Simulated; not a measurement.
# Zn2CdO3: a trial structure relaxed, part 2 of 3

The task: take a trial cell of Zn2CdO3 to zero force and stress.

DFT PBE, scalar-relativistic, plane waves, PAW. Earlier steps stand in the parts before.

## (4) Coarse relaxation

File input.yaml:

```yaml
crystal:
  lattice:
    - [3.36050934, 0.0, 0.0]
    - [-1.68025467, 2.91028646, 0.0]
    - [0.0, 0.0, 8.23153317]
  atoms:
    - { symbol: Zn, position: [0.0, 0.0, 0.0] }
    - { symbol: Zn, position: [0.66666667, 0.33333333, 0.33333333] }
    - { symbol: Cd, position: [0.33333333, 0.66666667, 0.66666667] }
    - { symbol: O, position: [0.33333333, 0.66666667, 0.91666667] }
    - { symbol: O, position: [0.66666667, 0.33333333, 0.58333333] }
    - { symbol: O, position: [0.0, 0.0, 0.25] }
basis:
  ecutwfc: 420
kpoints:
  mp_grid: { grid: [6, 6, 2] }
hamiltonian:
  xc: pbe
scf:
  occupations: { method: gaussian, width: 0.1 }
  lower_state_search: "off"
output:
  forces: true
  stress: true
  eigenvalues: true
relax:
  adjacent_minimum: "off"
  f_tol: 0.04
  max_steps: 70
  cell: { stress_tol: 0.4 }
```

Command:

```sh
> dft run input.yaml --threads 1 --pin off --max-ram 2560MiB --backend cpu --events-out ev --progress --plain --runs-dir out
```

Log:

```text
Warning: RAYON_NUM_THREADS=1 ignored (pool sized by the plan → 1); use --threads N
Engine: dft, aarch64-unknown-linux-gnu
Pseudopotentials: kind: paw
Pseudopotential: Zn, paw, valence charge 12, recommended cutoff 420 eV (normal), Zn.paw
Pseudopotential: Cd, paw, valence charge 20, recommended cutoff 420 eV (normal), Cd.paw
Pseudopotential: O, paw, valence charge 6, recommended cutoff 420 eV (normal), O.paw
Functional definition: PBE
  parameter kappa = 0.804
  parameter beta = 0.06672455060314922
  exchange = pbe_x(kappa = kappa, mu = beta*pi^2/3)
  correlation = pbe_c(beta = beta)
Crystal: 6 atoms, lattice volume = 80.505 Å³
Basis set: ecut = 420 eV, 1587 PW (Γ), exchange–correlation on 48×48×120 points (8 copies of the dense FFT grid, shifted against one another)
Bands: 38, of which v1, the nominal top of the filled ones, is band 31 counted from 1 (30 counted from 0)
Symmetry: 6 space group operations
Space group: P3m1 (ITA 156), of the structure as read, at distance tolerance 4.3e-5 Å
k-points: 14 of 72 (time reversal used)
Non-local potential: Zn, projectors of the file, l = 0: 2, l = 1: 2, l = 2: 3, l = 3: 1
Non-local potential: Cd, projectors of the file, l = 0: 3, l = 1: 2, l = 2: 2, l = 3: 1
Non-local potential: O, projectors of the file, l = 0: 2, l = 1: 2, l = 2: 1
PAW form: soft (Blöchl's): semilocal exchange-correlation on the pseudo side does not see the compensation charge
PAW one-centre angular grid: Zn, 590 points (default); XC on 64 Gauss nodes
PAW one-centre angular grid: Cd, 590 points (default); XC on 64 Gauss nodes
PAW one-centre angular grid: O, 110 points (default); XC on 64 Gauss nodes
Initial density: superposition of atomic densities (neutral atoms: chi_scale 0, normalization atom), corrected by the library's trained network
Initial wavefunctions: pseudopotential atomic-orbital guess
Functional: x = pbe(κ = 0.804, μ = 0.2195149727645171), c = pbe(β = 0.06672455060314922)
SCF iter   1: F=—  HF=-16594.315525 eV  |F-HF|=—  |Δ(HF+E_count)|=         —  Δρ=2.63e-3  dr2=5.72e-3  ethr=1.77e-3  ⟨swp⟩=6.0  Hψ=1989  notcnv=0  defer=1
preconditioner: auto → LDOS  [insulator: Δε(μ)=1.469 eV  Ē_g=12.869 eV  σ=0.100 eV  W_gap=0.66  n_scr=24 (ndim 8)  ℏωp=30.4 eV  f_vac=0.055  D(μ)=0.52/eV (n_scr^D=2)  ε∞_Penn≈6.6  β→1.0]
SCF iter   2: F=—  HF=-16594.318089 eV  |F-HF|=—  |Δ(HF+E_count)|=   2.56e-3  Δρ=3.04e-3  dr2=7.00e-3  ethr=9.22e-6  ⟨swp⟩=2.0  Hψ=1023  notcnv=0  defer=4
SCF iter   3: F=—  HF=-16594.316630 eV  |F-HF|=—  |Δ(HF+E_count)|=   1.46e-3  Δρ=7.36e-4  dr2=3.51e-4  ethr=9.22e-6  ⟨swp⟩=2.0  Hψ=868  notcnv=0  defer=4
SCF iter   4: F=—  HF=-16594.316549 eV  |F-HF|=—  |Δ(HF+E_count)|=   8.13e-5  Δρ=1.33e-4  dr2=1.29e-5  ethr=5.66e-7  ⟨swp⟩=2.0  Hψ=854  notcnv=0  defer=4
SCF iter   5: F=—  HF=-16594.316484 eV  |F-HF|=—  |Δ(HF+E_count)|=   6.51e-5  Δρ=3.44e-5  dr2=7.25e-7  ethr=2.07e-8  ⟨swp⟩=2.0  Hψ=844  notcnv=0  defer=4
SCF iter   6: F=-16594.316484 eV  HF=-16594.316484 eV  |F-HF|=6.22e-8  |Δ(HF+E_count)|=   1.10e-7  Δρ=1.12e-5  dr2=7.58e-8  ethr=1.61e-10  ⟨swp⟩=7.8  Hψ=2300  notcnv=0
SCF 1 converged in 6 iterations: F = -16594.316484 eV  dr2 = 7.58e-8
relax step   1: F+E_penalty+E_count = -16594.31648389 eV  Δ(F+E_penalty+E_count) = +0.000e0 eV  max|allowed force component| = 2.397e0 eV/Å  Δτ_max = 0.0000 Å  P = +6.001 GPa  Ω = 80.505 Å³  (6 SCF iters, dr2 threshold 1.00e-7 eV, accepted)
Crystal: 6 atoms, lattice volume = 83.019 Å³
Basis set: ecut = 420 eV, 1647 PW (Γ), exchange–correlation on 48×48×120 points (8 copies of the dense FFT grid, shifted against one another)
Initial density: handed on by an earlier stage of this run
Initial wavefunctions: those handed on with the density
iter 1 solved again at ethr=2.27e-4 eV; its pass at ethr=3.10e-3 eV (dr2=1.41e-1 eV) is discarded
SCF iter   1: F=—  HF=-16594.801940 eV  |F-HF|=—  |Δ(HF+E_count)|=         —  Δρ=1.55e-2  dr2=1.42e-1  ethr=2.27e-4  ⟨swp⟩=1.3  Hψ=2510  notcnv=0
preconditioner: auto → LDOS  [insulator: Δε(μ)=1.364 eV  Ē_g=12.636 eV  σ=0.100 eV  W_gap=0.71  n_scr=24 (ndim 8)  ℏωp=29.9 eV  f_vac=0.066  D(μ)=0.54/eV (n_scr^D=2)  ε∞_Penn≈6.6  β→1.0]
SCF iter   2: F=—  HF=-16594.799766 eV  |F-HF|=—  |Δ(HF+E_count)|=   2.17e-3  Δρ=9.71e-3  dr2=1.11e-1  ethr=2.27e-4  ⟨swp⟩=2.5  Hψ=1096  notcnv=0  defer=5
preconditioner: auto → Resta (q_TF=auto, 2.599 Å⁻¹)  ε∞=6.6  [insulator: Δε(μ)=0.216 eV  Ē_g=12.690 eV  σ=0.100 eV  W_gap=0.87  n_scr=24 (ndim 8)  ℏωp=29.9 eV  f_vac=0.058  D(μ)=0.15/eV (n_scr^D=0)  ε∞_Penn≈6.6  β→0.5]
SCF iter   3: F=—  HF=-16594.765788 eV  |F-HF|=—  |Δ(HF+E_count)|=   3.40e-2  Δρ=2.57e-3  dr2=4.01e-3  ethr=1.80e-4  ⟨swp⟩=2.0  Hψ=1027  notcnv=0  defer=22
SCF iter   4: F=—  HF=-16594.765768 eV  |F-HF|=—  |Δ(HF+E_count)|=   1.99e-5  Δρ=1.39e-3  dr2=1.30e-3  ethr=6.48e-6  ⟨swp⟩=2.1  Hψ=670  notcnv=0  defer=22
SCF iter   5: F=—  HF=-16594.765730 eV  |F-HF|=—  |Δ(HF+E_count)|=   3.85e-5  Δρ=3.07e-4  dr2=1.52e-4  ethr=2.10e-6  ⟨swp⟩=2.1  Hψ=738  notcnv=0  defer=22
SCF iter   6: F=—  HF=-16594.765705 eV  |F-HF|=—  |Δ(HF+E_count)|=   2.51e-5  Δρ=1.63e-4  dr2=3.53e-5  ethr=2.45e-7  ⟨swp⟩=2.0  Hψ=788  notcnv=0  defer=22
SCF iter   7: F=—  HF=-16594.765708 eV  |F-HF|=—  |Δ(HF+E_count)|=   3.52e-6  Δρ=1.02e-4  dr2=7.69e-6  ethr=5.70e-8  ⟨swp⟩=2.0  Hψ=775  notcnv=0  defer=22
SCF iter   8: F=—  HF=-16594.765708 eV  |F-HF|=—  |Δ(HF+E_count)|=   5.32e-7  Δρ=4.29e-5  dr2=1.26e-6  ethr=1.24e-8  ⟨swp⟩=2.0  Hψ=816  notcnv=0  defer=22
SCF iter   9: F=-16594.765708 eV  HF=-16594.765708 eV  |F-HF|=2.91e-9  |Δ(HF+E_count)|=   3.47e-7  Δρ=1.67e-5  dr2=2.16e-7  ethr=9.68e-10  ⟨swp⟩=8.8  Hψ=2303  notcnv=0
SCF 2 converged in 9 iterations: F = -16594.765708 eV  dr2 = 2.16e-7
relax step   2: F+E_penalty+E_count = -16594.76570820 eV  Δ(F+E_penalty+E_count) = -4.492e-1 eV  max|allowed force component| = 9.080e-1 eV/Å  Δτ_max = 0.1385 Å  P = -0.479 GPa  Ω = 83.019 Å³  energy of the carried Pulay correction = -8.787e-3 eV  (9 SCF iters, dr2 threshold 6.00e-7 eV, accepted)
Crystal: 6 atoms, lattice volume = 82.409 Å³
Basis set: ecut = 420 eV, 1625 PW (Γ), exchange–correlation on 48×48×120 points (8 copies of the dense FFT grid, shifted against one another)
iter 1 solved again at ethr=5.90e-5 eV; its pass at ethr=3.10e-3 eV (dr2=3.66e-2 eV) is discarded
SCF iter   1: F=—  HF=-16594.834121 eV  |F-HF|=—  |Δ(HF+E_count)|=         —  Δρ=7.60e-3  dr2=3.96e-2  ethr=5.90e-5  ⟨swp⟩=1.4  Hψ=2459  notcnv=0
preconditioner: auto → LDOS  [insulator: Δε(μ)=1.345 eV  Ē_g=12.680 eV  σ=0.100 eV  W_gap=0.61  n_scr=24 (ndim 8)  ℏωp=30.1 eV  f_vac=0.056  D(μ)=0.51/eV (n_scr^D=2)  ε∞_Penn≈6.6  β→1.0]
SCF iter   2: F=—  HF=-16594.834664 eV  |F-HF|=—  |Δ(HF+E_count)|=   5.44e-4  Δρ=4.93e-3  dr2=3.30e-2  ethr=5.90e-5  ⟨swp⟩=2.2  Hψ=1026  notcnv=0
SCF iter   3: F=—  HF=-16594.825006 eV  |F-HF|=—  |Δ(HF+E_count)|=   9.66e-3  Δρ=1.10e-3  dr2=9.01e-4  ethr=5.32e-5  ⟨swp⟩=2.0  Hψ=973  notcnv=0  defer=4
SCF iter   4: F=—  HF=-16594.824795 eV  |F-HF|=—  |Δ(HF+E_count)|=   2.12e-4  Δρ=3.62e-4  dr2=6.83e-5  ethr=1.45e-6  ⟨swp⟩=2.0  Hψ=891  notcnv=0  defer=4
SCF iter   5: F=—  HF=-16594.824858 eV  |F-HF|=—  |Δ(HF+E_count)|=   6.35e-5  Δρ=8.51e-5  dr2=4.15e-6  ethr=1.10e-7  ⟨swp⟩=2.0  Hψ=854  notcnv=0  defer=4
SCF iter   6: F=-16594.824857 eV  HF=-16594.824858 eV  |F-HF|=6.25e-7  |Δ(HF+E_count)|=   4.52e-7  Δρ=2.64e-5  dr2=5.65e-7  ethr=9.68e-10  ⟨swp⟩=8.5  Hψ=2580  notcnv=0
SCF 3 converged in 6 iterations: F = -16594.824857 eV  dr2 = 5.65e-7
relax step   3: F+E_penalty+E_count = -16594.82485706 eV  Δ(F+E_penalty+E_count) = -5.915e-2 eV  max|allowed force component| = 2.540e-1 eV/Å  Δτ_max = 0.0777 Å  P = -0.442 GPa  Ω = 82.409 Å³  energy of the carried Pulay correction = -6.682e-3 eV  (6 SCF iters, dr2 threshold 6.00e-7 eV, accepted)
Crystal: 6 atoms, lattice volume = 82.100 Å³
Basis set: ecut = 420 eV, 1613 PW (Γ), exchange–correlation on 48×48×120 points (8 copies of the dense FFT grid, shifted against one another)
iter 1 solved again at ethr=7.83e-6 eV; its pass at ethr=3.10e-3 eV (dr2=4.85e-3 eV) is discarded
SCF iter   1: F=—  HF=-16594.830878 eV  |F-HF|=—  |Δ(HF+E_count)|=         —  Δρ=2.98e-3  dr2=5.11e-3  ethr=7.83e-6  ⟨swp⟩=2.7  Hψ=2276  notcnv=0
preconditioner: auto → LDOS  [insulator: Δε(μ)=0.141 eV  Ē_g=12.714 eV  σ=0.100 eV  W_gap=0.67  n_scr=24 (ndim 8)  ℏωp=30.1 eV  f_vac=0.053  D(μ)=0.28/eV (n_scr^D=2)  ε∞_Penn≈6.6  β→1.0]
SCF iter   2: F=—  HF=-16594.830304 eV  |F-HF|=—  |Δ(HF+E_count)|=   5.74e-4  Δρ=1.77e-3  dr2=3.46e-3  ethr=7.83e-6  ⟨swp⟩=2.1  Hψ=898  notcnv=0
SCF iter   3: F=—  HF=-16594.829297 eV  |F-HF|=—  |Δ(HF+E_count)|=   1.01e-3  Δρ=5.41e-4  dr2=1.95e-4  ethr=5.58e-6  ⟨swp⟩=2.0  Hψ=868  notcnv=0
SCF iter   4: F=—  HF=-16594.829275 eV  |F-HF|=—  |Δ(HF+E_count)|=   2.20e-5  Δρ=1.19e-4  dr2=6.79e-6  ethr=3.15e-7  ⟨swp⟩=2.0  Hψ=887  notcnv=0
SCF iter   5: F=—  HF=-16594.829274 eV  |F-HF|=—  |Δ(HF+E_count)|=   3.82e-7  Δρ=3.45e-5  dr2=8.81e-7  ethr=1.10e-8  ⟨swp⟩=2.0  Hψ=801  notcnv=0
SCF iter   6: F=-16594.829274 eV  HF=-16594.829274 eV  |F-HF|=1.19e-7  |Δ(HF+E_count)|=   1.13e-7  Δρ=1.20e-5  dr2=1.28e-7  ethr=9.68e-10  ⟨swp⟩=5.4  Hψ=2193  notcnv=0
SCF 4 converged in 6 iterations: F = -16594.829274 eV  dr2 = 1.28e-7
relax step   4: F+E_penalty+E_count = -16594.82927419 eV  Δ(F+E_penalty+E_count) = -4.417e-3 eV  max|allowed force component| = 1.173e-1 eV/Å  Δτ_max = 0.0239 Å  P = +0.136 GPa  Ω = 82.100 Å³  energy of the carried Pulay correction = -5.608e-3 eV  (6 SCF iters, dr2 threshold 6.00e-7 eV, accepted)
Crystal: 6 atoms, lattice volume = 82.164 Å³
iter 1 solved again at ethr=9.29e-7 eV; its pass at ethr=3.10e-3 eV (dr2=5.76e-4 eV) is discarded
SCF iter   1: F=—  HF=-16594.829946 eV  |F-HF|=—  |Δ(HF+E_count)|=         —  Δρ=9.58e-4  dr2=6.22e-4  ethr=9.29e-7  ⟨swp⟩=2.1  Hψ=2301  notcnv=0
preconditioner: auto → LDOS  [insulator: Δε(μ)=0.110 eV  Ē_g=12.698 eV  σ=0.100 eV  W_gap=0.55  n_scr=24 (ndim 8)  ℏωp=30.1 eV  f_vac=0.055  D(μ)=0.35/eV (n_scr^D=2)  ε∞_Penn≈6.6  β→1.0]
SCF iter   2: F=—  HF=-16594.829930 eV  |F-HF|=—  |Δ(HF+E_count)|=   1.53e-5  Δρ=6.78e-4  dr2=5.34e-4  ethr=9.29e-7  ⟨swp⟩=2.0  Hψ=953  notcnv=0
SCF iter   3: F=—  HF=-16594.829820 eV  |F-HF|=—  |Δ(HF+E_count)|=   1.10e-4  Δρ=1.46e-4  dr2=1.41e-5  ethr=8.61e-7  ⟨swp⟩=2.0  Hψ=868  notcnv=0
SCF iter   4: F=—  HF=-16594.829817 eV  |F-HF|=—  |Δ(HF+E_count)|=   3.64e-6  Δρ=5.05e-5  dr2=1.14e-6  ethr=2.27e-8  ⟨swp⟩=2.0  Hψ=903  notcnv=0
SCF iter   5: F=-16594.829816 eV  HF=-16594.829816 eV  |F-HF|=6.52e-8  |Δ(HF+E_count)|=   2.08e-7  Δρ=1.26e-5  dr2=9.25e-8  ethr=9.68e-10  ⟨swp⟩=5.0  Hψ=2201  notcnv=0
SCF 5 converged in 5 iterations: F = -16594.829816 eV  dr2 = 9.25e-8
relax step   5: F+E_penalty+E_count = -16594.82981633 eV  Δ(F+E_penalty+E_count) = -5.421e-4 eV  max|allowed force component| = 3.602e-2 eV/Å  Δτ_max = 0.0065 Å  P = -0.026 GPa  Ω = 82.164 Å³  energy of the carried Pulay correction = -5.831e-3 eV  (5 SCF iters, dr2 threshold 6.00e-7 eV, accepted)
Initial wavefunctions: pseudopotential atomic-orbital guess (no wavefunctions were taken with the density)
iter 1 solved again at ethr=1.37e-7 eV; its pass at ethr=3.10e-3 eV (dr2=8.52e-5 eV) is discarded
SCF iter   1: F=—  HF=-16594.835658 eV  |F-HF|=—  |Δ(HF+E_count)|=         —  Δρ=3.66e-4  dr2=7.57e-6  ethr=1.37e-7  ⟨swp⟩=3.0  Hψ=3368  notcnv=0
preconditioner: auto → LDOS  [insulator: Δε(μ)=0.116 eV  Ē_g=12.701 eV  σ=0.100 eV  W_gap=0.57  n_scr=24 (ndim 8)  ℏωp=30.1 eV  f_vac=0.055  D(μ)=0.34/eV (n_scr^D=2)  ε∞_Penn≈6.6  β→1.0]
SCF iter   2: F=—  HF=-16594.836746 eV  |F-HF|=—  |Δ(HF+E_count)|=   1.09e-3  Δρ=1.33e-4  dr2=1.08e-5  ethr=1.22e-8  ⟨swp⟩=2.0  Hψ=911  notcnv=0
SCF iter   3: F=—  HF=-16594.836730 eV  |F-HF|=—  |Δ(HF+E_count)|=   1.63e-5  Δρ=3.95e-5  dr2=7.30e-7  ethr=1.22e-8  ⟨swp⟩=2.0  Hψ=911  notcnv=0
SCF iter   4: F=—  HF=-16594.836746 eV  |F-HF|=—  |Δ(HF+E_count)|=   1.61e-5  Δρ=9.00e-6  dr2=4.87e-8  ethr=1.18e-9  ⟨swp⟩=2.0  Hψ=903  notcnv=0
SCF iter   5: F=—  HF=-16594.836746 eV  |F-HF|=—  |Δ(HF+E_count)|=   9.54e-8  Δρ=1.91e-6  dr2=5.17e-9  ethr=7.86e-11  ⟨swp⟩=2.0  Hψ=872  notcnv=0
SCF iter   6: F=-16594.836746 eV  HF=-16594.836746 eV  |F-HF|=1.08e-9  |Δ(HF+E_count)|=  1.35e-10  Δρ=1.01e-6  dr2=1.18e-9  ethr=6.19e-12  ⟨swp⟩=4.1  Hψ=1717  notcnv=0
SCF 6 converged in 6 iterations: F = -16594.836746 eV  dr2 = 1.18e-9
relax step   6: F+E_penalty+E_count = -16594.83674620 eV  Δ(F+E_penalty+E_count) = -6.930e-3 eV  max|allowed force component| = 3.609e-2 eV/Å  Δτ_max = 0.0000 Å  P = +0.114 GPa  Ω = 82.164 Å³  stress off target by 1.18e-1 GPa  SCF on the basis re-selected at this cell (its energy is not comparable with the rows above)  (6 SCF iters)
basis re-selected at this cell: Δ(F+E_penalty+E_count) = -6.930e-3 eV, ΔP = +0.140 GPa vs the last step (what re-selecting the basis moved, of the pressure what is left beyond the Pulay correction that the steps carried, after the strain that the cell walked since its last selection, with what the two solves' SCF thresholds leave and, on support functions, any second-order correction that the steps lacked; it is no measure of the basis error at this ecutwfc). This SCF's stress stands 1.18e-1 GPa from its target on what of the cell is left free (relax.cell.stress_tol is 4.00e-1 GPa) and its largest allowed force component is 3.61e-2 eV/Å (relax.f_tol is 4.00e-2 eV/Å): within both
SCF converged after 6 iterations
Free energy (F): -16594.836746 eV
Harris-Foulkes:  -16594.836746 eV  (|F-HF|=1.08e-9)
Internal energy: -16594.835061 eV  (E = F + TS)
E sigma→0 (E₀):  -16594.835904 eV
Entropy (-TS):   -0.001685 eV (-0.281 meV/atom)
Fermi energy:    7.624486 eV
--- Per-component energies (eV) ---
  E_band       = -401.152337
  E_kinetic    = 1287.962522
  E_local      = -7835.765365  (includes V_loc(G=0)·N_el)
  E_nonlocal   = 1418.112005
  E_hartree    = 3394.511276
  E_xc         = -668.699983
  E_vxc        = -603.238275  (∫ρ·V_xc dr)
  E_paw        = -8222.845368  (= ΣΔE_a)
  E_vpaw       = -1457.252971  (= ΣTr[D̂ρ^β])
  E_aug_tail   = 0.006417  (compensation charges beyond the density's cutoff)
  E_ewald      = -5968.116565
  E_smearing   = -0.001685  (= −TS)
  E_closure    = -0.000000  (closes the sum)
  Σ components = -16594.836746   (vs F -16594.836746, Δ=0.00e0)
--- Forces (eV/Å), atoms counted from 1 ---
  atom   1  Zn     0.00000000    -0.00000000    -0.00123112
  atom   2  Zn    -0.00000000    -0.00000000     0.00424814
  atom   3  Cd     0.00000000     0.00000000     0.03609100
  atom   4  O     -0.00000000    -0.00000000    -0.02348787
  atom   5  O      0.00000000    -0.00000000    -0.01036400
  atom   6  O      0.00000000    -0.00000000    -0.00522695
  max |Σ_I F_I| component: 2.92e-5 eV/Å
--- Stress (GPa, compression-positive) ---
        0.111497       0.000000      -0.000000
        0.000000       0.111497       0.000000
       -0.000000       0.000000       0.117558
  P = ⅓ Tr σ = 0.1135 GPa (1.135 kbar)
--- Band table (eV; the first three rows and the last of 14) ---
  k-point 0: bands = ["-92.7957", "-53.9039", "-53.9039", "-53.8543", "-9.9178", "-9.5607", "-9.3461", "0.4139", "0.4910", "0.4910", "1.2185", "1.2185", "2.0333", "2.1210", "2.1414", "2.1414", "2.2780", "2.2780", "3.0652", "3.0652", "3.1967", "3.1967", "4.1161", "4.4487", "6.8328", "6.8328", "7.0291", "7.0291", "7.4182", "7.5465", "7.5465", "7.6620", "11.0856", "11.3610", "15.3797", "16.5797", "19.9740", "19.9740"]
  k-point 1: bands = ["-92.7957", "-53.9039", "-53.9039", "-53.8543", "-9.8754", "-9.6520", "-9.2973", "0.4142", "0.4914", "0.4914", "1.2199", "1.2199", "1.9809", "2.1223", "2.1223", "2.2924", "2.2924", "2.4980", "3.0654", "3.0654", "3.0965", "3.2022", "3.2022", "5.9107", "6.0012", "6.7252", "6.7252", "7.2165", "7.2165", "7.4628", "7.4628", "9.0069", "9.5623", "12.4382", "14.6491", "17.9662", "18.9581", "19.9512"]
  k-point 2: bands = ["-92.7956", "-53.9067", "-53.9047", "-53.8540", "-9.8051", "-9.4904", "-9.2930", "0.4479", "0.6025", "0.6108", "1.1223", "1.2152", "2.0163", "2.1433", "2.2175", "2.2225", "2.3238", "2.3751", "3.0559", "3.0633", "3.1680", "3.2027", "4.2537", "4.5028", "5.9781", "6.2366", "6.4779", "6.5307", "6.9231", "7.3509", "7.3741", "9.0758", "11.6628", "12.2177", "15.9189", "16.5712", "18.1068", "18.7241"]
  k-point 13: bands = ["-92.7951", "-53.9123", "-53.9116", "-53.8530", "-9.3346", "-9.2630", "-9.1473", "0.5421", "0.9034", "1.0836", "1.1140", "1.3549", "2.2744", "2.3728", "2.3760", "2.8727", "2.8871", "2.9255", "3.0219", "3.1717", "3.3155", "3.3800", "3.4333", "3.7035", "4.0108", "5.1259", "5.4457", "5.7290", "5.8730", "6.0805", "6.1444", "13.6357", "14.0895", "14.4493", "14.8573", "15.1650", "15.4149", "16.6446"]
--- Relaxed structure (5 steps of the walk, 5 accepted, 1 SCFs on fresh bases) ---
  F+E_penalty+E_count = -16594.83674620 eV   max|allowed force component| = 3.609e-2 eV/Å   (the final SCF, on the basis selected at the relaxed cell)
  cell:  # Å, volume = 82.1642 Å³
    - [3.359267375892129, -9.192389129839894e-20, 3.197646512291214e-33]
    - [-1.6796336879460645, 2.909210885626873, 1.9516655472602012e-32]
    - [7.832602340942959e-33, 5.972359284969007e-32, 8.407419682565397]
  atoms:
    - { symbol: Zn, position: [-1.7673829576714777e-33, -2.808830940827448e-33, 0.012114886758267582] }
    - { symbol: Zn, position: [0.6666666666666666, 0.33333333333333337, 0.3227393911904526] }
    - { symbol: Cd, position: [0.33333333333333337, 0.6666666666666667, 0.6729418940800754] }
    - { symbol: O, position: [0.33333333333333337, 0.6666666666666667, 0.9375185191852393] }
    - { symbol: O, position: [0.6666666666666666, 0.33333333333333337, 0.5563358196504663] }
    - { symbol: O, position: [-1.1702093943945557e-33, -1.308826982898653e-33, 0.24834948913549892] }
```

Hardware: 1 thread of Arm Neoverse V2, shared host; peak memory 0.3 GiB.

Relaxation path:

```csv
step,E - E(step 1) (eV/cell),largest force component (eV/Å),pressure (GPa),volume (Å³)
1,0.0000,2.3975,6.00,80.50
2,-0.4492,0.9080,-0.48,83.02
3,-0.5084,0.2540,-0.44,82.41
4,-0.5128,0.1173,0.14,82.10
5,-0.5133,0.0360,-0.03,82.16
6,-0.5203,0.0361,0.11,82.16
```

Step 1 is the start. Step 6 repeats the geometry before it on a plane-wave basis chosen anew for that cell, so its energy need not be comparable with the rows above.

|  | before | after | change |
| --- | --- | --- | --- |
| a (Å) | 3.361 | 3.359 | 0.0 % |
| b (Å) | 3.361 | 3.359 | 0.0 % |
| c (Å) | 8.232 | 8.407 | +2.1 % |
| volume (Å³/atom) | 13.42 | 13.69 | +2.1 % |
| shortest distance (Å) | 2.058 | 1.964 | -4.6 % |
| space group (0.01 Å) | P3m1 | P3m1 | same |

Forces and stress were held to the start's 6 operations: a distortion of lower symmetry was not tested.

(Continued in part 3 of 3.)
